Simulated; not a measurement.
# NiSn3: magnetic states, part 2 of 2

This session on NiSn3 sets out to find which magnetic order is lowest, then follow the energy without spin against volume.

DFT PBE, scalar-relativistic, plane waves, PAW. The steps go on from the part before.

### Step 6. V/V0 = 1.12, start: no spin polarisation

Input file input.yaml:

```yaml
crystal:
  lattice:
    - [4.6641703902, 0.0, 0.0]
    - [0.0, 4.6641703902, 0.0]
    - [0.0, 0.0, 4.6641703902]
  atoms:
    - { symbol: Sn, position: [0.0, 0.5, 0.5] }
    - { symbol: Sn, position: [0.5, 0.0, 0.5] }
    - { symbol: Sn, position: [0.5, 0.5, 0.0] }
    - { symbol: Ni, position: [0.0, 0.0, 0.0] }
basis:
  ecutwfc: 420
kpoints:
  mp_grid: { grid: [10, 10, 10] }
hamiltonian:
  xc: pbe
scf:
  occupations: { method: gaussian, width: 0.1 }
  lower_state_search: "off"
output:
  forces: true
  stress: true
  eigenvalues: true
  write_density: true
  write_potential: true
  elf: true
  volumetric_format: npy
```

Run with:

```
$ dft run input.yaml --threads 1 --pin off --max-ram 2560MiB --backend cpu --events-out ev --progress --plain --runs-dir out
```

The program printed, cut to the lines that bear on the results:

```text
Warning: RAYON_NUM_THREADS=1 ignored (pool sized by the plan → 1); use --threads N
[...]
Pseudopotentials: kind: paw
Pseudopotential: Sn, paw, valence charge 14, recommended cutoff 420 eV (normal), Sn.paw
Pseudopotential: Ni, paw, valence charge 18, recommended cutoff 420 eV (normal), Ni.paw
Functional definition: PBE
[...]
Crystal: 4 atoms, lattice volume = 101.467 Å³
Basis set: ecut = 420 eV, 1935 PW (Γ), exchange–correlation on 64×64×64 points (8 copies of the dense FFT grid, shifted against one another)
Bands: 36, of which v1, the nominal top of the filled ones, is band 30 counted from 1 (29 counted from 0)
Symmetry: 48 space group operations
Space group: Pm-3m (ITA 221), of the structure as read, at distance tolerance 4.7e-5 Å
k-points: 56 of 1000
[...]
SCF iter   1: F=—  HF=-23911.061286 eV  |F-HF|=—  |Δ(HF+E_count)|=         —  Δρ=2.29e-3  dr2=6.92e-3  ethr=1.77e-3  ⟨swp⟩=6.8  Hψ=8302  notcnv=0
[...]
SCF iter   7: F=-23911.060920 eV  HF=-23911.060920 eV  |F-HF|=6.18e-8  |Δ(HF+E_count)|=   3.08e-8  Δρ=9.18e-6  dr2=6.79e-8  ethr=1.67e-10  ⟨swp⟩=11.8  Hψ=14050  notcnv=0
[...]
SCF converged after 7 iterations
Free energy (F): -23911.060920 eV
[...]
E sigma→0 (E₀):  -23911.053958 eV
Entropy (-TS):   -0.013926 eV (-3.481 meV/atom)
Fermi energy:    10.256193 eV
[...]
--- Forces (eV/Å), atoms counted from 1 ---
  atom   1  Sn     0.00000000    -0.00000000    -0.00000000
  atom   2  Sn     0.00000000    -0.00000000    -0.00000000
  atom   3  Sn     0.00000000    -0.00000000     0.00000000
  atom   4  Ni    -0.00000000     0.00000000    -0.00000000
[...]
--- Stress (GPa, compression-positive) ---
       -5.286484       0.000000       0.000000
        0.000000      -5.286484       0.000000
        0.000000      -0.000000      -5.286484
  P = ⅓ Tr σ = -5.2865 GPa (-52.865 kbar)
--- Band table (eV; the first three rows and the last of 56) ---
[...]
```

Run time: 6.1 s. Hardware: 1 thread of Intel Xeon 6975P-C (Granite Rapids), shared host; peak memory 0.48 GiB.

Density in a lattice plane of the grid's cell (edges 4.66 and 4.66 Å, at 0.000 of the third edge), which holds Sn and Ni.

Ten even steps from '0' (0.05 e/Å³) to '9' (61.06 e/Å³):
```
641000000000000000000014
110000000000000000000001
000000000000000000000000
000000000000000000000000
000000000000000000000000
000000000000000000000000
000000000000000000000000
000000000000100000000000
000000000011211000000000
000000000012221000000000
000000000011211000000000
000000000000100000000000
000000000000000000000000
000000000000000000000000
000000000000000000000000
000000000000000000000000
000000000000000000000000
110000000000000000000001
641000000000000000000014
972000000000000000000027
```
Columns run along the first of these edges and rows up along the second, over one cell in 24 and 20 even steps from the bottom left corner. Atoms in the plane (fractional): Sn at (0.50, 0.50), Ni at (0.00, 0.00).

ELF in the same plane.

Ten even steps from ' ' (0.00) to '@' (0.73):
```
%%##++==::::::::::..............::::::::::==++##
++++==--::::::::::::::::::::::::::::::::::--==++
----::::::::::::------------------::::::::::::--
::::::::::::----==================----::::::::::
::::::::::----======================----::::::::
::::::::----==========================----::::::
..::::::--============------============--::::::
......::--========--::..  ..::--========--::....
......::--========::          ::========--::....
......::--========..          ..========--::....
......::--========::          ::========--::....
......::--========--::..  ..::--========--::....
..::::::--============------============--::::::
::::::::----==========================----::::::
::::::::::----======================----::::::::
::::::::::::----==================----::::::::::
----::::::::::::------------------::::::::::::--
++++==--::::::::::::::::::::::::::::::::::--==++
%%##++==::::::::::..............::::::::::==++##
@@%%**==--::::::::..............::::::::--==**%%
```
Columns run along the first of these edges and rows up along the second, over one cell in 24 and 20 even steps from the bottom left corner. Atoms in the plane (fractional): Sn at (0.50, 0.50), Ni at (0.00, 0.00).

Both are smooth fields of the valence electrons: close to the nuclei they are not physical.

This run gives -5977.7635 eV/atom at zero smearing, pressure -5.29 GPa and no gap on the mesh.

### Step 7. V/V0 = 1.2, start: no spin polarisation

input.yaml, as its differences from that of step 6:

```diff
@@ -2,5 +2,5 @@
   lattice:
-    - [4.6641703902, 0.0, 0.0]
-    - [0.0, 4.6641703902, 0.0]
-    - [0.0, 0.0, 4.6641703902]
+    - [4.7726781543, 0.0, 0.0]
+    - [0.0, 4.7726781543, 0.0]
+    - [0.0, 0.0, 4.7726781543]
   atoms:
@@ -23,5 +23 @@
   eigenvalues: true
-  write_density: true
-  write_potential: true
-  elf: true
-  volumetric_format: npy
```

Run with:

```
$ dft run input.yaml --threads 1 --pin off --max-ram 2560MiB --backend cpu --events-out ev --progress --plain --runs-dir out
```

The program printed, cut to the lines that bear on the results:

```text
Warning: RAYON_NUM_THREADS=1 ignored (pool sized by the plan → 1); use --threads N
[...]
[... 4 set-up lines as earlier in the session ...]
[...]
Crystal: 4 atoms, lattice volume = 108.714 Å³
Basis set: ecut = 420 eV, 2103 PW (Γ), exchange–correlation on 64×64×64 points (8 copies of the dense FFT grid, shifted against one another)
Bands: 36, of which v1, the nominal top of the filled ones, is band 30 counted from 1 (29 counted from 0)
[... 1 set-up line as earlier in the session ...]
Space group: Pm-3m (ITA 221), of the structure as read, at distance tolerance 4.8e-5 Å
k-points: 56 of 1000
[...]
SCF iter   1: F=—  HF=-23910.773036 eV  |F-HF|=—  |Δ(HF+E_count)|=         —  Δρ=1.89e-3  dr2=5.06e-3  ethr=1.77e-3  ⟨swp⟩=6.8  Hψ=8292  notcnv=0
[...]
SCF iter   7: F=-23910.773008 eV  HF=-23910.773008 eV  |F-HF|=8.04e-8  |Δ(HF+E_count)|=   7.56e-8  Δρ=1.02e-5  dr2=9.66e-8  ethr=1.67e-10  ⟨swp⟩=8.4  Hψ=8432  notcnv=0
[...]
SCF converged after 7 iterations
Free energy (F): -23910.773008 eV
[...]
E sigma→0 (E₀):  -23910.766764 eV
Entropy (-TS):   -0.012488 eV (-3.122 meV/atom)
Fermi energy:    9.287167 eV
[...]
--- Forces (eV/Å), atoms counted from 1 ---
  atom   1  Sn     0.00000000    -0.00000000     0.00000000
  atom   2  Sn     0.00000000    -0.00000000     0.00000000
  atom   3  Sn     0.00000000    -0.00000000     0.00000000
  atom   4  Ni    -0.00000000     0.00000000    -0.00000000
[...]
--- Stress (GPa, compression-positive) ---
       -7.294468       0.000000       0.000000
        0.000000      -7.294468       0.000000
        0.000000       0.000000      -7.294468
  P = ⅓ Tr σ = -7.2945 GPa (-72.945 kbar)
--- Band table (eV; the first three rows and the last of 56) ---
[...]
```

Wall time 4.8 s (1 thread of Intel Xeon 6975P-C (Granite Rapids), shared host); peak memory 0.5 GiB.

This run gives -5977.6917 eV/atom at zero smearing, pressure -7.29 GPa and no gap on the mesh.

### Step 8. V/V0 = 1.3, start: no spin polarisation

input.yaml, as its differences from that of step 7:

```diff
@@ -2,5 +2,5 @@
   lattice:
-    - [4.7726781543, 0.0, 0.0]
-    - [0.0, 4.7726781543, 0.0]
-    - [0.0, 0.0, 4.7726781543]
+    - [4.9017314891, 0.0, 0.0]
+    - [0.0, 4.9017314891, 0.0]
+    - [0.0, 0.0, 4.9017314891]
   atoms:
```

Run with:

```
$ dft run input.yaml --threads 1 --pin off --max-ram 2560MiB --backend cpu --events-out ev --progress --plain --runs-dir out
```

The program printed, cut to the lines that bear on the results:

```text
Warning: RAYON_NUM_THREADS=1 ignored (pool sized by the plan → 1); use --threads N
[...]
[... 4 set-up lines as earlier in the session ...]
[...]
Crystal: 4 atoms, lattice volume = 117.774 Å³
Basis set: ecut = 420 eV, 2325 PW (Γ), exchange–correlation on 72×72×72 points (8 copies of the dense FFT grid, shifted against one another)
Bands: 36, of which v1, the nominal top of the filled ones, is band 30 counted from 1 (29 counted from 0)
[... 1 set-up line as earlier in the session ...]
Space group: Pm-3m (ITA 221), of the structure as read, at distance tolerance 4.9e-5 Å
k-points: 56 of 1000
[...]
SCF iter   1: F=—  HF=-23910.313916 eV  |F-HF|=—  |Δ(HF+E_count)|=         —  Δρ=2.54e-3  dr2=8.61e-3  ethr=1.77e-3  ⟨swp⟩=6.7  Hψ=8208  notcnv=0
[...]
SCF iter   7: F=-23910.314202 eV  HF=-23910.314202 eV  |F-HF|=4.66e-10  |Δ(HF+E_count)|=   2.63e-8  Δρ=2.65e-6  dr2=1.15e-8  ethr=1.67e-10  ⟨swp⟩=4.2  Hψ=6060  notcnv=0
[...]
SCF converged after 7 iterations
Free energy (F): -23910.314202 eV
[...]
E sigma→0 (E₀):  -23910.308017 eV
Entropy (-TS):   -0.012369 eV (-3.092 meV/atom)
Fermi energy:    8.252903 eV
[...]
--- Forces (eV/Å), atoms counted from 1 ---
  atom   1  Sn     0.00000000    -0.00000000    -0.00000000
  atom   2  Sn     0.00000000    -0.00000000     0.00000000
  atom   3  Sn     0.00000000     0.00000000     0.00000000
  atom   4  Ni    -0.00000000     0.00000000     0.00000000
[...]
--- Stress (GPa, compression-positive) ---
       -8.778135       0.000000       0.000000
        0.000000      -8.778135       0.000000
        0.000000       0.000000      -8.778135
  P = ⅓ Tr σ = -8.7781 GPa (-87.781 kbar)
--- Band table (eV; the first three rows and the last of 56) ---
[...]
```

Run time: 6.1 s. Hardware: 1 thread of Intel Xeon 6975P-C (Granite Rapids), shared host; peak memory 0.53 GiB.

This run gives -5977.5770 eV/atom at zero smearing, pressure -8.78 GPa and no gap on the mesh.

### Step 9. The sweep of the volume side by side

The cell is scaled evenly at fixed fractional positions; V0 is the volume of the base cell. Start: no spin polarisation.

| V/V0 | energy above the lowest (meV/atom) | pressure (GPa) |
| --- | --- | --- |
| 1.06 | 0.00 | -3.1 |
| 1.12 | 35.8 | -5.3 |
| 1.20 | 108 | -7.3 |
| 1.30 | 222 | -8.8 |

### Step 10. Outcome

What follows sums up all 2 parts.

| quantity | value |
| --- | --- |
| magnetic state | non-magnetic from all starts in the table |
| lowest point, start “no spin polarisation” | V/V0 = 1.06 |

In words: All starts in the table end without moments: as far as tried, the cell is non-magnetic at this level. For the start “no spin polarisation” the lowest point lies at V/V0 = 1.06, the smallest volume tried; all points are expanded cells, and the minimum lies below them. A spin-polarised run here lost its starting moments, which speaks against magnetism, though one start doesn't rule it out.
